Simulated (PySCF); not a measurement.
# C5H14AlN: runs on many settings, part 4 of 4

PySCF 2.14.0. Atoms count from 0.

## 6. Ultraviolet spectrum: WP04/STO-3G

What the job is given:

```
{"job": {"kind": "uv", "xc": "WP04", "basis": "STO-3G", "nstates": 25, "ntriplets": 5, "tda": true}, "charge": 0, "multiplicity": 1}
C      1.195391    -0.536162    -1.101844
N      0.686339     0.118662     0.091600
C      1.783379     0.602686     0.911595
C     -0.177898    -0.770678     0.867934
C     -1.447744    -1.109036     0.090331
C     -2.103235     0.196405    -0.402673
Al    -0.633185     1.583322    -0.517260
H      1.938176     0.106482    -1.571741
H      1.648336    -1.505890    -0.870916
H      0.378577    -0.669378    -1.811177
H      1.379386     1.116669     1.782686
H      2.367230     1.320900     0.336965
H      2.435528    -0.213008     1.242683
H      0.367123    -1.677366     1.168234
H     -0.468572    -0.220344     1.767882
H     -2.111647    -1.680424     0.746105
H     -1.201515    -1.756546    -0.753276
H     -2.786244     0.546713     0.391133
H     -2.766617    -0.038137    -1.243863
H      0.046889     2.053185    -1.839332
H     -0.538618     2.548888     0.714461
```

With the program's defaults for keys left out, this is: TDA WP04/STO-3G, vertical, gas phase, core orbitals frozen in the response.

Output:

```text
coarse grid: 16800 points
cycle   1  E = -499.6497292101  dE =  3.497e-01  |g| = 3.758e-01  |ddm| = 5.328e+00
cycle   2  E = -499.6543465702  dE = -4.617e-03  |g| = 3.710e-01  |ddm| = 1.072e+00
cycle   3  E = -499.6987375581  dE = -4.439e-02  |g| = 3.021e-02  |ddm| = 5.531e-01
cycle   4  E = -499.6990513998  dE = -3.138e-04  |g| = 9.063e-03  |ddm| = 5.966e-02
cycle   5  E = -499.6990761793  dE = -2.478e-05  |g| = 2.077e-03  |ddm| = 1.425e-02
cycle   6  E = -499.6990775402  dE = -1.361e-06  |g| = 5.436e-04  |ddm| = 3.641e-03
final grid: 154136 points
cycle   7  E = -499.6591906840  dE = -8.554e-06  |g| = 5.108e-03  |ddm| = 1.717e-02
cycle   8  E = -499.6591917750  dE = -1.091e-06  |g| = 4.781e-03  |ddm| = 1.424e-02
cycle   9  E = -499.6591993637  dE = -7.589e-06  |g| = 3.130e-04  |ddm| = 6.999e-03
cycle  10  E = -499.6591993931  dE = -2.934e-08  |g| = 2.091e-05  |ddm| = 4.198e-04
cycle  11  E = -499.6591993932  dE = -1.129e-10  |g| = 9.861e-06  |ddm| = 4.135e-05
converged SCF energy = -499.6591993932

Static polarisability (au): isotropic 41.882, principal 39.913 40.273 45.460

Singlet excitations
state   eV       nm        f      main configurations
  1  10.2203    121.3   0.01221   H->L 0.99
  2  10.4909    118.2   0.00127   H-1->L 0.97
  3  10.8779    114.0   0.04478   H->L+1 0.75, H->L+2 0.13
  4  11.1238    111.5   0.01156   H-1->L+1 0.80
  5  11.1363    111.3   0.00817   H->L+2 0.52, H->L+3 0.45
  6  11.2545    110.2   0.05800   H->L+3 0.49, H->L+2 0.31, H->L+1 0.10
  7  11.4302    108.5   0.00417   H-1->L+2 0.87, H-1->L+3 0.08
  8  11.4916    107.9   0.00176   H-1->L+3 0.90
  9  12.2309    101.4   0.01776   H-2->L 0.93
 10  12.5680     98.7   0.18395   H->L+4 0.65, H->L+5 0.10
 11  12.7540     97.2   0.03242   H-1->L+4 0.69, H-1->L+5 0.15
 12  12.8541     96.5   0.04287   H-2->L+2 0.72, H-2->L+1 0.16
 13  12.9117     96.0   0.05236   H->L+5 0.83
 14  12.9645     95.6   0.06762   H-2->L+3 0.85, H-2->L+2 0.08
 15  13.1239     94.5   0.18094   H-2->L+1 0.65, H-2->L+2 0.13
 16  13.3230     93.1   0.01273   H->L+6 0.84, H-1->L+5 0.11
 17  13.4692     92.1   0.03469   H-1->L+5 0.58
 18  13.5175     91.7   0.01453   H-3->L 0.82
 19  13.6317     91.0   0.00901   H-4->L 0.79, H-3->L 0.10
 20  13.6915     90.6   0.00938   H-1->L+6 0.81
 21  13.7909     89.9   0.01171   H->L+7 0.81
 22  13.9502     88.9   0.00700   H->L+8 0.56, H-3->L+1 0.24
 23  14.0256     88.4   0.01228   H-3->L+1 0.57, H->L+8 0.30
 24  14.1201     87.8   0.05591   H->L+9 0.44, H-2->L+4 0.32
 25  14.1773     87.5   0.03795   H-5->L 0.29, H->L+9 0.24, H-1->L+7 0.13

Triplet excitations (Tamm-Dancoff, eV): 9.7017 9.9880 10.1696 10.4919 10.8661
```

Wall time 6 s (1 thread of Arm Neoverse V2, shared host).

In short: HOMO -6.02 eV, LUMO 4.80 eV; lowest singlet 10.22 eV.

## 7. Run by run: spin-spin couplings

Couplings (Hz), each a mean over the pairs like the one named, with basis size and wall time:

| run | Al6–H19 | C0–H7 | C3–H13 | C5–Al6 | C4–H15 | C5–H17 | C3–C4 | functions | time |
| --- | --- | --- | --- | --- | --- | --- | --- | --- | --- |
| PBE0/pcSseg-0 | 294.5 | 145.2 | 143.3 | 150.4 | 136.3 | 127.7 | 71.3 | 95 | 16 s |
| KT2/ANO-RCC-VDZP in dimethylsulfoxide | 303.9 | 113.6 | 113.8 | 106.2 | 102.7 | 96.6 | 59.8 | 172 | 41 s |

## 8. Run by run: electronic excitations

Excitations and ground-state properties, with basis size and wall time:

| run | lowest singlet (eV) | brightest (eV) | f | gap (eV) | α (Å³) | μ (D) | functions | time |
| --- | --- | --- | --- | --- | --- | --- | --- | --- |
| PBE0/cc-pVDZ | 6.36 | 7.20 | 0.036 | 7.61 | 12.76 | 4.17 | 172 | 23 s |
| WP04/STO-3G | 10.22 | 12.57 | 0.184 | 10.81 | 6.21 | 3.93 | 53 | 6 s |

## 9. Summary of results

The summary covers parts 1 to 4.

```
                                                               quantity                                              value
13C shifts against TMS (WP04/pcSseg-1, means over atoms taken as alike)                          64.5, 46.7, 30.8, 6.0 ppm
 1H shifts against TMS (WP04/pcSseg-1, means over atoms taken as alike)                   3.03, 2.45, 2.44, 1.79, 0.41 ppm
                                 15N shifts against NH3 (WP04/pcSseg-1)                                           45.4 ppm
                                       shieldings of Al (WP04/pcSseg-1)                                      Al6 407.7 ppm
                          largest coupling of the table (PBE0/pcSseg-0)  1J(Al,H) Al6–H19, 294.5 Hz (mean over like pairs)
                                          lowest singlet (PBE0/cc-pVDZ)                        6.36 eV (195 nm), f = 0.027
                               brightest single state of those computed                        state 3, 7.20 eV, f = 0.036
                                                         lowest triplet                                            5.92 eV
                              range of J(Al6,H19), mean over like pairs                                  294.5 to 303.9 Hz
                                            range of the lowest singlet                                   6.36 to 10.22 eV
                                          property runs in this session    5, of which 0 failed and 1 gave unsound results
```

**Reading.** Single values in the summary come from the first sound run of each kind (WP04/pcSseg-1; PBE0/pcSseg-0; PBE0/cc-pVDZ), which need not be the best level. The most deshielded carbon is C3 (sp3 CH2 bonded to N), at 64.5 ppm: deshielded by the electronegative neighbour. In the run at PBE0/pcSseg-0, the largest coupling of the table is Al6–H19 (mean over like pairs), 294.5 Hz, of which the Fermi-contact term gives 296.0 Hz. Couplings across rotatable bonds belong to this one conformer; where others are populated, the observed values are averages. The first singlet state (HOMO→LUMO 0.97) lies at 6.36 eV and is weak; of the 3 states computed, the strongest absorption comes from state 3 at 7.20 eV (the last computed, so partners may be missing). The lowest triplet lies 0.44 eV below the lowest singlet (triplets in Tamm-Dancoff, singlets in full TDDFT). At PBE0/cc-pVDZ, states above −ε(HOMO) (6.77 eV) lie where TDDFT describes them poorly and they hang on the basis; the brightest is among them. The basis of PBE0/cc-pVDZ has no diffuse functions, so Rydberg states are missing and the high states are unreliable. The lowest singlet runs from 6.36 eV (PBE0/cc-pVDZ) to 10.22 eV (WP04/STO-3G), while the orbital gap spans 7.61 to 10.81 eV. A minimal basis can't describe excited states, so its value is no measure of the functional. Some runs use the Tamm-Dancoff approximation and others full TDDFT, which shifts states apart from functional and basis. The lowest state need not be the same one in every run. The runs solved for a few states only, so the brightest column depends on that window. Couplings from bases without tight functions are rough.
